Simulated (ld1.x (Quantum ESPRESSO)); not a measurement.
# Cs: generating and testing an ultrasoft potential

Do these settings give a usable potential? It is generated, then checked for transferability, scattering, ghosts and hardness.

Method: ld1.x (Quantum ESPRESSO) 7.5, PBE, scalar-relativistic.

## 1. Settings

The settings as typed:

```
element                 : caesium (Cs, Z = 55)
type                    : ultrasoft
frozen core             : [Kr] 4d10
valence charge          : 9
reference configuration : 5s2 5p6 5d0 6s1 6p0
partial waves           : 5s (bound): rcut 2.45, rcutus 2.65 bohr; 6s (bound): rcut 2.45, rcutus 2.65 bohr; 5p (bound): rcut 2.75, rcutus 3.05 bohr; 6p (bound, empty): rcut 2.75, rcutus 3.05 bohr; 5d (bound, empty): rcut 3.30, rcutus 4.20 bohr; 5d channel at 3.45 Ry: rcut 3.30, rcutus 4.20 bohr
local potential         : all-electron potential smoothed inside 4.00 bohr (lloc = -1)
core correction         : not asked for
augmentation charge     : PSQ, inside the norm-conserving radii
```

The nodes and maxima of the atom's own shells, from an earlier all-electron run, set the scale for the radii.

All-electron outer shells of the reference configuration (PBE, scalar-relativistic, ld1.x):

```json
{"shell": "4p", "level (eV)": "-160.81", "outermost node (bohr)": "0.36", "outermost maximum (bohr)": "0.67"}
{"shell": "4d", "level (eV)": "-74.25", "outermost node (bohr)": "0.33", "outermost maximum (bohr)": "0.72"}
{"shell": "5s", "level (eV)": "-26.73", "outermost node (bohr)": "0.82", "outermost maximum (bohr)": "1.54"}
{"shell": "5p", "level (eV)": "-13.52", "outermost node (bohr)": "0.89", "outermost maximum (bohr)": "1.79"}
{"shell": "6s", "level (eV)": "-2.09", "outermost node (bohr)": "2.11", "outermost maximum (bohr)": "4.80"}
{"shell": "6p", "level (eV)": "-0.74", "outermost node (bohr)": "2.61", "outermost maximum (bohr)": "6.72"}
{"shell": "5d", "level (eV)": "-0.38", "outermost node (bohr)": "1.06", "outermost maximum (bohr)": "3.51"}
```

## 2. Generating the potential

Cs.in reads:

```
 &input
   title='Cs', zed=55., rel=1, dft='PBE', iswitch=3,
   config='[Xe] 5d0 6s1 6p0',
   nld=3, rlderiv=4.55, eminld=-4.0, emaxld=5.0, deld=0.02
 /
 &inputp
   pseudotype=3, tm=.true., lloc=-1, rcloc=4.00,
   nlcc=.false.,
   which_augfun='PSQ', rmatch_augfun_nc=.true.,
   file_pseudopw='Cs.UPF', file_wfcaegen='ae.wfc', file_wfcncgen='nc.wfc', file_beta='beta', file_chi='chi', file_wfcusgen='us.wfc'
 /
6
5S  1  0   2.00   0.00  2.45  2.65  0.0
6S  2  0   1.00   0.00  2.45  2.65  0.0
5P  2  1   6.00   0.00  2.75  3.05  0.0
6P  3  1   0.00   0.00  2.75  3.05  0.0
5D  3  2   0.00   0.00  3.30  4.20  0.0
5D  3  2   0.00   3.45  3.30  4.20  0.0
 &test
   configts(1)='5s2 5p6 5d0 6s1 6p0'
 /
```

Run with:

```bash
$ ld1.x < Cs.in > Cs.out
```

The output, Cs.out (without the banner and most projector matrices):

```text
     Program LD1 v.7.5
     --------------------------- All-electron run ----------------------------

     Cs
     scalar relativistic calculation

     atomic number is 55.00
     dft =PBE   lsd =0 sic =0 latt =0  beta=0.20 tr2=1.0E-14
     Exchange-correlation= PBE
                           (   1   4   3   4   0   0   0)
     mesh =1251 r(mesh) = 101.25750 a.u. xmin = -7.00 dx = 0.01250
     1 Ry =  13.60569312 eV, c = 137.03599908

     n l     nl                  e(Ry)          e(Ha)          e(eV)
     1 0     1S 1( 2.00)     -2631.2632     -1315.6316    -35800.1590
     2 0     2S 1( 2.00)      -412.7392      -206.3696     -5615.6028
     2 1     2P 1( 6.00)      -370.2338      -185.1169     -5037.2869
     3 0     3S 1( 2.00)       -85.8062       -42.9031     -1167.4532
     3 1     3P 1( 6.00)       -72.1296       -36.0648      -981.3729
     4 0     4S 1( 2.00)       -16.1912        -8.0956      -220.2926
     4 1     4P 1( 6.00)       -11.8194        -5.9097      -160.8113
     3 2     3D 1(10.00)       -52.0614       -26.0307      -708.3317
     5 0     5S 1( 2.00)        -1.9647        -0.9824       -26.7316
     5 1     5P 1( 6.00)        -0.9935        -0.4968       -13.5178
     4 2     4D 1(10.00)        -5.4572        -2.7286       -74.2490
     5 2     5D 1( 0.00)        -0.0282        -0.0141        -0.3837
     6 0     6S 1( 1.00)        -0.1533        -0.0767        -2.0862
     6 1     6P 1( 0.00)        -0.0543        -0.0271        -0.7384

     final scf error:  6.5E-15 reached in  27 iterations

     Etot =  -15573.867606 Ry,   -7786.933803 Ha, -211893.263387 eV

     Ekin =   16409.340735 Ry,    8204.670368 Ha,  223260.454391 eV
     Encl =  -37688.139950 Ry,  -18844.069975 Ha, -512773.266540 eV
     Eh   =    6088.920038 Ry,    3044.460019 Ha,   82843.977482 eV
     Exc  =    -383.988428 Ry,    -191.994214 Ha,   -5224.428720 eV

     normalization and overlap integrals

     s(1S/1S) =  1.000000  <r> =   0.0261  <r2> =    0.0009  r(max) =   0.0169
     s(2S/2S) =  1.000000  <r> =   0.1121  <r2> =    0.0148  r(max) =   0.0947
     s(2P/2P) =  1.000000  <r> =   0.0982  <r2> =    0.0118  r(max) =   0.0765
     s(3S/3S) =  1.000000  <r> =   0.2990  <r2> =    0.1022  r(max) =   0.2739
     s(3P/3P) =  1.000000  <r> =   0.2970  <r2> =    0.1023  r(max) =   0.2672
     s(4S/4S) =  1.000000  <r> =   0.6947  <r2> =    0.5447  r(max) =   0.6409
     s(4P/4P) =  1.000000  <r> =   0.7394  <r2> =    0.6221  r(max) =   0.6738
     s(3D/3D) =  1.000000  <r> =   0.2736  <r2> =    0.0884  r(max) =   0.2215
     s(5S/5S) =  1.000000  <r> =   1.7413  <r2> =    3.4190  r(max) =   1.5375
     s(5P/5P) =  1.000000  <r> =   2.0872  <r2> =    4.9775  r(max) =   1.7863
     s(4D/4D) =  1.000000  <r> =   0.8366  <r2> =    0.8151  r(max) =   0.7172
     s(5D/5D) =  1.000000  <r> =   6.2222  <r2> =   50.4685  r(max) =   3.5084
     s(6S/6S) =  1.000000  <r> =   5.6889  <r2> =   36.9488  r(max) =   4.7954
     s(6P/6P) =  1.000000  <r> =   8.0986  <r2> =   75.1784  r(max) =   6.7205

     ------------------------ End of All-electron run ------------------------

     --------------------- Generating US pseudopotential ---------------------

      Generating local potential from pseudized AE potential:
      Matching radius rcloc =   4.0000

      Local pseudo, rcloc= 4.026 Estimated cut-off energy=     1.52 Ry
      Wfc-us  5S rcutus= 2.632  Estimated cut-off energy=     7.81 Ry
      Wfc-us  6S rcutus= 2.632  Estimated cut-off energy=    15.41 Ry
      Wfc-us  5P rcutus= 3.058  Estimated cut-off energy=     8.98 Ry
      Wfc-us  6P rcutus= 3.058  Estimated cut-off energy=    16.02 Ry
      Wfc-us  5D rcutus= 4.232  Estimated cut-off energy=     6.22 Ry
      Wfc-us  5D rcutus= 4.232  Estimated cut-off energy=    10.50 Ry

      Problem with multipole  6  2:  6  2 l3=  4     -0.0000631

     Q pseudized with Bessel functions
     Expected ecutrho=      58.5242 due to l1=  1   l2=  2

     ------------------- End of pseudopotential generation -------------------

     [... the all-electron block is printed once more ...]


     Computing logarithmic derivative in   4.53324
     Computing logarithmic derivative in   4.53324
     Computing the partial wave expansion
     R is outside the sphere for l=    0 j= 0.00
     R is outside the sphere for l=    0 j= 0.00
     R is outside the sphere for l=    1 j= 0.00
     R is outside the sphere for l=    1 j= 0.00
     R is outside the sphere for l=    2 j= 0.00
     R is outside the sphere for l=    2 j= 0.00

     ---------------------- Testing the pseudopotential ----------------------

     Cs
     scalar relativistic calculation

     atomic number is 55.00   valence charge is  9.00
     dft =PBE   lsd =0 sic =0 latt =0  beta=0.20 tr2=1.0E-14
     mesh =1251 r(mesh) = 101.25750 xmin = -7.00 dx = 0.01250

     n l     nl             e AE (Ry)        e PS (Ry)    De AE-PS (Ry)
     1 0     5S   1( 2.00)       -1.96474       -1.96473       -0.00001
     2 1     5P   1( 6.00)       -0.99354       -0.99353       -0.00001
     3 2     5D   1( 0.00)       -0.02820       -0.02820       -0.00000
     2 0     6S   1( 1.00)       -0.15333       -0.15333       -0.00000
     3 1     6P   1( 0.00)       -0.05427       -0.05427       -0.00000

     eps = 6.6E-15  iter = 12

     Etot =  -15573.867606 Ry,   -7786.933803 Ha, -211893.263387 eV
     Etotps =   -40.750117 Ry,     -20.375059 Ha,    -554.433592 eV

     Ekin =      11.349409 Ry,       5.674705 Ha,     154.416577 eV
     Encl =     -68.917330 Ry,     -34.458665 Ha,    -937.668041 eV
     Ehrt =      32.532641 Ry,      16.266320 Ha,     442.629128 eV
     Ecxc =      -6.170135 Ry,      -3.085068 Ha,     -83.948964 eV
     Epseu=      -9.544702 Ry,      -4.772351 Ha,    -129.862292 eV

     ---------------------- End of pseudopotential test ----------------------
```

It took 3.9 s on 1 thread of Neoverse-V1, shared host. This counts the later configuration tests of the new file too.

Partial waves on a coarse radial grid (AE all-electron, PS pseudo):

```tsv
r (bohr)	5s AE	5s PS
0.210	0.3073	0.2877
0.420	-0.2822	0.5513
0.630	-0.4114	0.7699
0.840	0.0387	0.9285
1.050	0.4997	1.0196
1.260	0.7788	1.0437
1.470	0.8847	1.0088
1.680	0.8735	0.9287
1.890	0.7963	0.8199
2.100	0.6902	0.6991
2.310	0.5781	0.5803
2.520	0.4726	0.4727
2.730	0.3796	0.3796
2.940	0.3010	0.3010
3.150	0.2363	0.2363
3.360	0.1842	0.1842
3.570	0.1427	0.1427
3.780	0.1100	0.1100
3.990	0.0845	0.0845
4.200	0.0647	0.0647
4.410	0.0494	0.0494
4.620	0.0377	0.0377
4.830	0.0287	0.0287
5.040	0.0218	0.0218
5.250	0.0166	0.0166
5.460	0.0126	0.0126
```

[end of part 1 of 2]
